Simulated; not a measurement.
**IO3: a trial structure relaxed**

Where does IO3 go from the start given, BiF3 (D0_3) type (Fm-3m, No. 225)?

Program: an electronic-structure code. Level of theory: DFT PBE, scalar-relativistic, plane waves, PAW. These are calculated values, not measurements.

2 further runs of the same task are left out: 2 set aside as unsound or not needed.

## Step 1: The structure to begin with

The structure is cubic, space group Fm-3m (No. 225). Conventional cell: a = 6.172 Å, b = 6.172 Å, c = 6.172 Å, α = 90.00°, β = 90.00°, γ = 90.00°. I (site symmetry m-3m) has 8 O at 2.67 Å as nearest neighbours. Around O (site symmetry m-3m) lie 8 O at 2.67 Å. O (site symmetry -43m) has 4 I at 2.67 Å and 4 O at 2.67 Å as nearest neighbours.

As a file:

```cif
data_structure
_symmetry_space_group_name_H-M 'P 1'
_symmetry_Int_Tables_number 1
_cell_length_a 4.3642
_cell_length_b 4.3642
_cell_length_c 4.3642
_cell_angle_alpha 60.000
_cell_angle_beta 60.000
_cell_angle_gamma 60.000
_cell_volume 58.78
loop_
_atom_site_label
_atom_site_type_symbol
_atom_site_fract_x
_atom_site_fract_y
_atom_site_fract_z
_atom_site_occupancy
I1 I 0.00000 0.00000 0.00000 1
O1 O 0.50000 0.50000 0.50000 1
O2 O 0.25000 0.25000 0.25000 1
O3 O 0.75000 0.75000 0.75000 1
```

## Step 2: A first look at the start

input.yaml reads:

```yaml
crystal:
  lattice:
    - [0.0, 3.0859722661, 3.0859722661]
    - [3.0859722661, 0.0, 3.0859722661]
    - [3.0859722661, 3.0859722661, 0.0]
  atoms:
    - { symbol: I, position: [0.0, 0.0, 0.0] }
    - { symbol: O, position: [0.5, 0.5, 0.5] }
    - { symbol: O, position: [0.25, 0.25, 0.25] }
    - { symbol: O, position: [0.75, 0.75, 0.75] }
basis:
  ecutwfc: 420
kpoints:
  mp_grid: { grid: [6, 6, 6] }
hamiltonian:
  xc: pbe
scf:
  occupations: { method: gaussian, width: 0.1 }
  lower_state_search: "off"
output:
  forces: true
  stress: true
  eigenvalues: true
```

Launch:

```
dft run input.yaml --threads 1 --pin off --max-ram 2560MiB --backend cpu --events-out ev --progress --plain --runs-dir out
```

Output, shortened:

```text
[...]
SCF converged after 7 iterations
Free energy (F): -9202.186180 eV
[...]
E sigma→0 (E₀):  -9202.162449 eV
Entropy (-TS):   -0.047462 eV (-11.865 meV/atom)
Fermi energy:    6.119012 eV
[...]
--- Forces (eV/Å), atoms counted from 1 ---
  atom   1  I     -0.00000000     0.00000000    -0.00000000
  atom   2  O      0.00000000     0.00000000    -0.00000000
  atom   3  O     -0.00000000     0.00000000     0.00000000
  atom   4  O      0.00000000    -0.00000000     0.00000000
[...]
--- Stress (GPa, compression-positive) ---
      -22.659856       0.000000      -0.000000
       -0.000000     -22.659856       0.000000
       -0.000000       0.000000     -22.659856
  P = ⅓ Tr σ = -22.6599 GPa (-226.599 kbar)
--- Band table (eV; the first three rows and the last of 16) ---
  k-point 0: bands = ["-41.0295", "-41.0295", "-41.0197", "-41.0197", "-41.0197", "-11.7136", "-9.8965", "-9.0075", "-5.8074", "3.2380", "3.2380", "3.2380", "3.7195", "3.7195", "3.7195", "4.4762", "4.4762", "4.4762", "7.6223", "7.6223", "7.6223", "15.9497"]
[...]
```

Wall time 1.3 s (1 thread of Intel Xeon Platinum 8488C (Sapphire Rapids), shared host); peak memory 0.34 GiB.

From the probe: pressure -22.7 GPa, largest force 0.00 eV/Å, gap on this mesh none (metal). With stress or forces this large, a rough relaxation on a coarse mesh goes ahead of the careful one.

## Step 3: Rough relaxation on the coarse mesh

input.yaml reads:

```yaml
crystal:
  lattice:
    - [0.0, 3.0859722661, 3.0859722661]
    - [3.0859722661, 0.0, 3.0859722661]
    - [3.0859722661, 3.0859722661, 0.0]
  atoms:
    - { symbol: I, position: [0.0, 0.0, 0.0], spin: -0.11 }
    - { symbol: O, position: [0.5, 0.5, 0.5], spin: 1.61 }
    - { symbol: O, position: [0.25, 0.25, 0.25], spin: 0.13 }
    - { symbol: O, position: [0.75, 0.75, 0.75], spin: 0.13 }
basis:
  ecutwfc: 420
kpoints:
  mp_grid: { grid: [6, 6, 6] }
hamiltonian:
  xc: pbe
scf:
  occupations: { method: gaussian, width: 0.1 }
  lower_state_search: "off"
output:
  forces: true
  stress: true
  eigenvalues: true
  populations: true
magnetization:
  spin_polarized: true
relax:
  adjacent_minimum: "off"
  f_tol: 0.04
  max_steps: 70
  cell: { stress_tol: 0.4 }
```

Launch:

```
dft run input.yaml --threads 1 --pin off --max-ram 2560MiB --backend cpu --events-out ev --progress --plain --runs-dir out
```

Output:

```text
Warning: RAYON_NUM_THREADS=1 ignored (pool sized by the plan → 1); use --threads N
Engine: dft, x86_64-unknown-linux-gnu
Pseudopotentials: kind: paw
Pseudopotential: I, paw, valence charge 17, recommended cutoff 420 eV (normal), I.paw
Pseudopotential: O, paw, valence charge 6, recommended cutoff 420 eV (normal), O.paw
Functional definition: PBE
  parameter kappa = 0.804
  parameter beta = 0.06672455060314922
  exchange = pbe_x(kappa = kappa, mu = beta*pi^2/3)
  correlation = pbe_c(beta = beta)
Crystal: 4 atoms, lattice volume = 58.777 Å³
Basis set: ecut = 420 eV, 1139 PW (Γ), exchange–correlation on 60×60×60 points (8 copies of the dense FFT grid, shifted against one another)
Bands: 23, of which v1, the nominal top of the filled ones, is band 18 counted from 1 (17 counted from 0)
Symmetry: 48 space group operations
Space group: Fm-3m (ITA 225), of the structure as read, at distance tolerance 3.9e-5 Å
Magnetic group: BNS 225.116 (UNI 1618), of the structure as read, at distance tolerance 3.9e-5 Å
k-points: 16 of 216
Non-local potential: I, projectors of the file, l = 0: 2, l = 1: 2, l = 2: 2, l = 3: 2
Non-local potential: O, projectors of the file, l = 0: 2, l = 1: 2, l = 2: 1
PAW form: soft (Blöchl's): semilocal exchange-correlation on the pseudo side does not see the compensation charge
PAW one-centre angular grid: I, 590 points (default); XC on 64 Gauss nodes
PAW one-centre angular grid: O, 110 points (default); XC on 64 Gauss nodes
Starting moments: Σ|m| = 1.98 μB on 4 of 4 sites
Initial wavefunctions: pseudopotential atomic-orbital guess
Functional: x = pbe(κ = 0.804, μ = 0.2195149727645171), c = pbe(β = 0.06672455060314922)
SCF iter   1: F=—  HF=-9204.229698 eV  |F-HF|=—  |Δ(HF+E_count)|=         —  Δρ=5.71e-2 (↑4.69e-2 ↓5.71e-2)  dr2=1.10e1  dr2_m=1.21e-1  M=1.027 μB ∫|m|=1.490 μB  β_m=0.30  ethr=3.10e-3  ⟨swp⟩=6.4  Hψ=3581  notcnv=0
preconditioner: auto → Kerker (q_TF=auto, 2.502 Å⁻¹)  [metal: Δε(μ)=0.031 eV  Ē_g=11.708 eV  σ=0.100 eV  W_gap=0.17  n_scr=14 (ndim 8)  ℏωp=24.2 eV  f_vac=0.000  D(μ)=4.14/eV (n_scr^D=58)]
spin=Collinear: Kerker preconditioning applied to the charge; magnetization (m = ρ↑ − ρ↓) channel mixes plain (no charge-response kernel on spin).
SCF iter   2: F=—  HF=-9202.865144 eV  |F-HF|=—  |Δ(HF+E_count)|=    1.36e0  Δρ=2.05e-2 (↑1.91e-2 ↓2.05e-2)  dr2=1.50e0  dr2_m=2.50e-2  M=1.146 μB ∫|m|=1.572 μB  β_m=0.30  ethr=3.10e-3  ⟨swp⟩=3.2  Hψ=1419  notcnv=0  defer=29
SCF iter   3: F=—  HF=-9202.678202 eV  |F-HF|=—  |Δ(HF+E_count)|=   1.87e-1  Δρ=1.76e-2 (↑1.11e-2 ↓1.76e-2)  dr2=3.86e-1  dr2_m=1.84e-2  M=1.460 μB ∫|m|=1.800 μB  β_m=0.30  ethr=3.10e-3  ⟨swp⟩=2.5  Hψ=855  notcnv=0  defer=29
SCF iter   4: F=—  HF=-9202.620834 eV  |F-HF|=—  |Δ(HF+E_count)|=   5.74e-2  Δρ=9.82e-3 (↑8.73e-3 ↓9.82e-3)  dr2=2.00e-1  dr2_m=2.18e-3  M=1.379 μB ∫|m|=1.714 μB  β_m=0.30  ethr=1.10e-3  ⟨swp⟩=2.1  Hψ=921  notcnv=0  defer=26
SCF iter   5: F=—  HF=-9202.576078 eV  |F-HF|=—  |Δ(HF+E_count)|=   4.48e-2  Δρ=6.09e-3 (↑6.09e-3 ↓4.05e-3)  dr2=7.07e-3  dr2_m=1.17e-2  M=1.471 μB ∫|m|=1.793 μB  β_m=0.30  ethr=5.70e-4  ⟨swp⟩=2.7  Hψ=1313  notcnv=0  defer=21
SCF iter   6: F=—  HF=-9202.581042 eV  |F-HF|=—  |Δ(HF+E_count)|=   4.96e-3  Δρ=6.05e-3 (↑4.65e-3 ↓6.05e-3)  dr2=6.23e-3  dr2_m=1.40e-2  M=1.515 μB ∫|m|=1.841 μB  β_m=0.30  ethr=2.02e-5  ⟨swp⟩=1.5  Hψ=804  notcnv=0  defer=21
SCF iter   7: F=—  HF=-9202.586193 eV  |F-HF|=—  |Δ(HF+E_count)|=   5.15e-3  Δρ=4.02e-3 (↑4.02e-3 ↓1.93e-3)  dr2=7.56e-3  dr2_m=3.94e-3  M=1.487 μB ∫|m|=1.818 μB  β_m=0.30  ethr=1.78e-5  ⟨swp⟩=2.5  Hψ=1187  notcnv=0  defer=21
SCF iter   8: F=—  HF=-9202.586601 eV  |F-HF|=—  |Δ(HF+E_count)|=   4.08e-4  Δρ=3.64e-3 (↑3.03e-3 ↓3.64e-3)  dr2=6.98e-4  dr2_m=5.93e-3  M=1.518 μB ∫|m|=1.855 μB  β_m=0.30  ethr=1.78e-5  ⟨swp⟩=1.1  Hψ=728  notcnv=0  defer=21
SCF iter   9: F=—  HF=-9202.587728 eV  |F-HF|=—  |Δ(HF+E_count)|=   1.13e-3  Δρ=3.41e-3 (↑2.39e-3 ↓3.41e-3)  dr2=1.71e-3  dr2_m=4.45e-3  M=1.527 μB ∫|m|=1.869 μB  β_m=1.00  ethr=1.99e-6  ⟨swp⟩=2.3  Hψ=996  notcnv=0  defer=21
SCF iter  10: F=—  HF=-9202.588188 eV  |F-HF|=—  |Δ(HF+E_count)|=   4.59e-4  Δρ=1.47e-3 (↑5.37e-4 ↓1.47e-3)  dr2=1.80e-3  dr2_m=4.25e-4  M=1.539 μB ∫|m|=1.893 μB  β_m=1.00  ethr=1.99e-6  ⟨swp⟩=2.0  Hψ=1106  notcnv=0  defer=21
SCF iter  11: F=—  HF=-9202.589908 eV  |F-HF|=—  |Δ(HF+E_count)|=   1.72e-3  Δρ=3.56e-3 (↑1.13e-3 ↓3.56e-3)  dr2=1.95e-2  dr2_m=9.65e-4  M=1.562 μB ∫|m|=1.927 μB  β_m=0.30  ethr=1.99e-6  ⟨swp⟩=1.5  Hψ=890  notcnv=0  defer=21
SCF iter  12: F=—  HF=-9202.589962 eV  |F-HF|=—  |Δ(HF+E_count)|=   5.30e-5  Δρ=2.78e-3 (↑1.11e-3 ↓2.78e-3)  dr2=1.36e-2  dr2_m=4.55e-4  M=1.560 μB ∫|m|=1.926 μB  β_m=0.30  ethr=1.99e-6  ⟨swp⟩=1.5  Hψ=776  notcnv=0  defer=21
SCF iter  13: F=—  HF=-9202.589134 eV  |F-HF|=—  |Δ(HF+E_count)|=   8.28e-4  Δρ=4.94e-4 (↑4.71e-4 ↓4.94e-4)  dr2=2.57e-6  dr2_m=1.25e-4  M=1.537 μB ∫|m|=1.900 μB  β_m=0.30  ethr=1.99e-6  ⟨swp⟩=2.1  Hψ=1054  notcnv=0  defer=20
Mixer restart at iter 13: flushing history
spin-set hold released at iteration 13 (site moments contracting): the magnetisation degrees of freedom join the quasi-Newton model from the next iteration; the mixer history was flushed
SCF iter  14: F=—  HF=-9202.589265 eV  |F-HF|=—  |Δ(HF+E_count)|=   1.31e-4  Δρ=4.20e-4 (↑3.42e-4 ↓4.20e-4)  dr2=7.35e-6  dr2_m=7.77e-5  M=1.537 μB ∫|m|=1.900 μB  β_m=0.65  ethr=7.33e-9  ⟨swp⟩=2.0  Hψ=1345  notcnv=0  defer=19
SCF iter  15: F=—  HF=-9202.589356 eV  |F-HF|=—  |Δ(HF+E_count)|=   9.17e-5  Δρ=3.31e-4 (↑2.07e-4 ↓3.31e-4)  dr2=1.57e-4  dr2_m=9.17e-6  M=1.541 μB ∫|m|=1.905 μB  β_m=0.65  ethr=7.33e-9  ⟨swp⟩=2.8  Hψ=1413  notcnv=0  defer=19
SCF iter  16: F=—  HF=-9202.589346 eV  |F-HF|=—  |Δ(HF+E_count)|=   1.01e-5  Δρ=1.75e-4 (↑3.37e-5 ↓1.75e-4)  dr2=2.26e-5  dr2_m=5.10e-6  M=1.539 μB ∫|m|=1.902 μB  β_m=0.72  ethr=7.33e-9  ⟨swp⟩=2.1  Hψ=1135  notcnv=0  defer=19
SCF iter  17: F=—  HF=-9202.589346 eV  |F-HF|=—  |Δ(HF+E_count)|=   6.30e-9  Δρ=5.20e-5 (↑4.15e-5 ↓5.20e-5)  dr2=1.71e-6  dr2_m=9.58e-7  M=1.540 μB ∫|m|=1.904 μB  β_m=0.86  ethr=7.33e-9  ⟨swp⟩=1.5  Hψ=914  notcnv=0  defer=19
SCF iter  18: F=—  HF=-9202.589347 eV  |F-HF|=—  |Δ(HF+E_count)|=   6.29e-7  Δρ=3.31e-5 (↑9.75e-6 ↓3.31e-5)  dr2=1.26e-6  dr2_m=1.08e-7  M=1.541 μB ∫|m|=1.905 μB  β_m=0.67  ethr=4.88e-9  ⟨swp⟩=2.1  Hψ=1033  notcnv=0  defer=19
SCF iter  19: F=—  HF=-9202.589347 eV  |F-HF|=—  |Δ(HF+E_count)|=   1.50e-7  Δρ=1.62e-5 (↑4.82e-6 ↓1.62e-5)  dr2=2.59e-7  dr2_m=3.93e-8  M=1.541 μB ∫|m|=1.905 μB  β_m=0.83  ethr=3.60e-9  ⟨swp⟩=1.4  Hψ=838  notcnv=0  defer=19
SCF iter  20: F=-9202.589347 eV  HF=-9202.589347 eV  |F-HF|=4.08e-8  |Δ(HF+E_count)|=   1.08e-8  Δρ=6.35e-6 (↑1.77e-6 ↓6.35e-6)  dr2=4.66e-8  dr2_m=4.95e-9  M=1.541 μB ∫|m|=1.905 μB  ethr=2.86e-10  ⟨swp⟩=8.0  Hψ=2941  notcnv=0
SCF 1 converged in 20 iterations: F = -9202.589347 eV  dr2 = 4.66e-8
relax step   1: F+E_penalty+E_count = -9202.58934677 eV  Δ(F+E_penalty+E_count) = +0.000e0 eV  max|allowed force component| = 1.850e-17 eV/Å  Δτ_max = 0.0000 Å  P = -19.182 GPa  Ω = 58.777 Å³  (20 SCF iters, dr2 threshold 1.00e-7 eV, accepted)
[... from here on, the SCF cycles and remarks between the steps are left out ...]
relax step   2: F+E_penalty+E_count = -9203.55548632 eV  Δ(F+E_penalty+E_count) = -9.661e-1 eV  max|allowed force component| = 1.550e-16 eV/Å  Δτ_max = 0.0000 Å  P = -16.519 GPa  Ω = 50.593 Å³  energy of the carried Pulay correction = +3.587e-2 eV  (9 SCF iters, dr2 threshold 4.00e-7 eV, accepted)
relax step   3: F+E_penalty+E_count = -9204.12390714 eV  Δ(F+E_penalty+E_count) = -5.684e-1 eV  max|allowed force component| = 1.133e-16 eV/Å  Δτ_max = 0.0000 Å  P = -4.080 GPa  Ω = 43.206 Å³  energy of the carried Pulay correction = +7.321e-2 eV  (8 SCF iters, dr2 threshold 4.00e-7 eV, accepted)
relax step   4: F+E_penalty+E_count = -9204.14866502 eV  Δ(F+E_penalty+E_count) = -2.476e-2 eV  max|allowed force component| = 2.197e-16 eV/Å  Δτ_max = 0.0000 Å  P = +0.412 GPa  Ω = 41.786 Å³  energy of the carried Pulay correction = +8.102e-2 eV  (7 SCF iters, dr2 threshold 4.00e-7 eV, accepted)
relax step   5: F+E_penalty+E_count = -9204.14815902 eV  Δ(F+E_penalty+E_count) = +5.060e-4 eV  max|allowed force component| = 1.203e-16 eV/Å  Δτ_max = 0.0000 Å  P = +0.002 GPa  Ω = 41.904 Å³  energy of the carried Pulay correction = +8.036e-2 eV  (6 SCF iters, dr2 threshold 4.00e-7 eV, accepted)
relax step   6: F+E_penalty+E_count = -9204.13037761 eV  Δ(F+E_penalty+E_count) = +1.778e-2 eV  max|allowed force component| = 1.388e-16 eV/Å  Δτ_max = 0.0000 Å  P = -0.893 GPa  Ω = 41.904 Å³  stress off target by 8.93e-1 GPa  SCF on the basis re-selected at this cell (its energy is not comparable with the rows above)  (6 SCF iters)
relax step   7: F+E_penalty+E_count = -9204.13245161 eV  Δ(F+E_penalty+E_count) = -2.074e-3 eV  max|allowed force component| = 2.405e-16 eV/Å  Δτ_max = 0.0000 Å  P = +0.054 GPa  Ω = 41.647 Å³  energy of the carried Pulay correction = +1.395e-3 eV  (6 SCF iters, dr2 threshold 4.00e-7 eV, accepted)
relax step   8: F+E_penalty+E_count = -9204.13075539 eV  Δ(F+E_penalty+E_count) = +1.696e-3 eV  max|allowed force component| = 1.966e-16 eV/Å  Δτ_max = 0.0000 Å  P = +0.005 GPa  Ω = 41.647 Å³  stress off target by 4.56e-3 GPa  SCF on the basis re-selected at this cell (its energy is not comparable with the rows above)  (5 SCF iters)
basis re-selected at this cell: Δ(F+E_penalty+E_count) = +1.696e-3 eV, ΔP = -0.049 GPa vs the last step (what re-selecting the basis moved, of the pressure what is left beyond the Pulay correction that the steps carried, after the strain that the cell walked since its last selection, with what the two solves' SCF thresholds leave and, on support functions, any second-order correction that the steps lacked; it is no measure of the basis error at this ecutwfc). This SCF's stress stands 4.56e-3 GPa from its target on what of the cell is left free (relax.cell.stress_tol is 4.00e-1 GPa) and its largest allowed force component is 1.97e-16 eV/Å (relax.f_tol is 4.00e-2 eV/Å): within both
SCF converged after 5 iterations
Magnetization: 1.0555 μB (18.0277 up, 16.9723 down)
Absolute magnetization: 1.2847 μB (∫|ρ↑−ρ↓|, with the PAW one-centre terms)
Spin contamination: 0.0416 ħ² per cell (⟨S²⟩ above its minimum at these occupations)
Per-site moments (μB) at R_I (Å): [(-0.05640950083038324, 0.9828159577772885), (0.8537119362165407, 0.9828159577772885), (0.14530693231698574, 0.9828159577772885), (0.14530693231698577, 0.9828159577772885)]
Free energy (F): -9204.130755 eV
Harris-Foulkes:  -9204.130755 eV  (|F-HF|=8.73e-11)
Internal energy: -9204.115541 eV  (E = F + TS)
E sigma→0 (E₀):  -9204.123148 eV
Entropy (-TS):   -0.015215 eV (-3.804 meV/atom)
Fermi energy:    12.374753 eV
--- Per-component energies (eV) ---
  E_band       = -241.908823
  E_kinetic    = 706.485166
  E_local      = -1872.868581  (includes V_loc(G=0)·N_el)
  E_nonlocal   = 48.622880
  E_hartree    = 895.702274
  E_xc         = -348.483840
  E_vxc        = -409.812428  (∫ρ·V_xc dr)
  E_paw        = -5279.073358  (= ΣΔE_a)
  E_vpaw       = -505.747324  (= ΣTr[D̂ρ^β])
  E_aug_tail   = 0.007065  (compensation charges beyond the density's cutoff)
  E_ewald      = -3354.507146
  E_smearing   = -0.015215  (= −TS)
  E_closure    = 0.000000  (closes the sum)
  Σ components = -9204.130755   (vs F -9204.130755, Δ=0.00e0)
--- Forces (eV/Å), atoms counted from 1 ---
  atom   1  I      0.00000000     0.00000000     0.00000000
  atom   2  O      0.00000000     0.00000000    -0.00000000
  atom   3  O      0.00000000     0.00000000     0.00000000
  atom   4  O     -0.00000000    -0.00000000     0.00000000
  max |Σ_I F_I| component: 6.48e-17 eV/Å
--- Stress (GPa, compression-positive) ---
        0.004561      -0.000000      -0.000000
       -0.000000       0.004561       0.000000
       -0.000000      -0.000000       0.004561
  P = ⅓ Tr σ = 0.0046 GPa (0.046 kbar)
--- Band table (eV; the first three rows and the last of 32) ---
  k-point 0 ↑: bands = ["-35.7398", "-35.7398", "-35.7300", "-35.7300", "-35.7300", "-8.9326", "-4.8479", "-3.7983", "1.3838", "7.8398", "7.8398", "7.8398", "8.0472", "8.0472", "8.0472", "8.6828", "8.6828", "8.6828", "14.6580", "14.6580", "14.6580", "21.7053", "21.7053"]
  k-point 1 ↑: bands = ["-35.7397", "-35.7397", "-35.7300", "-35.7296", "-35.7296", "-8.6407", "-4.9766", "-3.9516", "0.6876", "6.5886", "7.0763", "7.0763", "8.1706", "8.1706", "9.2200", "9.4041", "9.4041", "10.5205", "13.9134", "14.5398", "14.5398", "22.5080", "22.5080"]
  k-point 2 ↑: bands = ["-35.7397", "-35.7397", "-35.7299", "-35.7288", "-35.7288", "-7.8111", "-5.5169", "-4.2471", "-0.5505", "6.6095", "6.6095", "6.8037", "7.6578", "7.6578", "10.6818", "10.6818", "10.7988", "10.9838", "13.8046", "14.2462", "14.2462", "24.3600", "24.3600"]
  k-point 15 ↓: bands = ["-35.7594", "-35.7581", "-35.7461", "-35.7438", "-35.7426", "-5.9451", "-5.4343", "-3.9602", "-2.3841", "5.3245", "5.3334", "7.4138", "9.3771", "10.5174", "10.6871", "11.8241", "12.5521", "12.9562", "14.2373", "14.8130", "15.0476", "24.2359", "24.5734"]
--- Relaxed structure (6 steps of the walk, 6 accepted, 2 SCFs on fresh bases) ---
  F+E_penalty+E_count = -9204.13075539 eV   max|allowed force component| = 1.966e-16 eV/Å   (the final SCF, on the basis selected at the relaxed cell)
  cell:  # Å, volume = 41.6469 Å³
    - [-1.4097415774956617e-33, 2.751171189268254, 2.751171189268254]
    - [2.751171189268254, -1.106098363746536e-33, 2.751171189268254]
    - [2.751171189268254, 2.751171189268254, -3.0572232197373547e-34]
  atoms:
    - { symbol: I, position: [1.4979624958184497e-33, -1.558949590311526e-33, -6.565762514729298e-34] }
    - { symbol: O, position: [0.49999999999999994, 0.49999999999999994, 0.49999999999999994] }
    - { symbol: O, position: [0.24999999999999997, 0.24999999999999997, 0.24999999999999997] }
    - { symbol: O, position: [0.75, 0.75, 0.75] }
--- Löwdin populations: 4 sites ---
  site symbol       q [e]    m [muB]
     0      I     14.9776    -0.1240
     1      O      6.5446     0.9074
     2      O      6.6235     0.1433
     3      O      6.6235     0.1433
  spilling = 0.006594 (of n_electrons = 35.000000)
```

Wall time 24 s (1 thread of Intel Xeon Platinum 8488C (Sapphire Rapids), shared host); peak memory 0.36 GiB.

Relaxation path:

```
step  E - E(step 1) (eV/cell)  largest force component (eV/Å)  pressure (GPa)  volume (Å³)
   1                   0.0000                          0.0000          -19.18        58.78
   2                  -0.9661                          0.0000          -16.52        50.59
   3                  -1.5346                          0.0000           -4.08        43.21
   4                  -1.5593                          0.0000            0.41        41.79
   5                  -1.5588                          0.0000            0.00        41.90
   6                  -1.5410                          0.0000           -0.89        41.90
   7                  -1.5431                          0.0000            0.05        41.65
   8                  -1.5414                          0.0000            0.00        41.65
```

Step 1 is the start. Steps 6, 8 each repeat the geometry before them on a plane-wave basis chosen anew, so the energy can jump there without any move.

Lengths and angles in the start's conventional setting:

|  | before | after | change |
| --- | --- | --- | --- |
| a (Å) | 6.172 | 5.502 | -10.8 % |
| b (Å) | 6.172 | 5.502 | -10.8 % |
| c (Å) | 6.172 | 5.502 | -10.8 % |
| volume (Å³/atom) | 14.69 | 10.41 | -29.1 % |
| shortest distance (Å) | 2.673 | 2.383 | -10.8 % |
| space group (0.01 Å) | Fm-3m | Fm-3m | same |

The run keeps the 48 symmetry operations of the start, so it could not have lowered the symmetry.

Per atom:

```tsv
atom	moment in the atom's sphere (μB)	Löwdin electrons
I1	-0.06	14.98
O2	0.85	6.54
O3	0.15	6.62
O4	0.15	6.62
```

The Löwdin counts miss 0.23 of the 35 electrons, which the atomic orbitals do not span, so they are no charges.

(Part 1 of 2 ends here.)
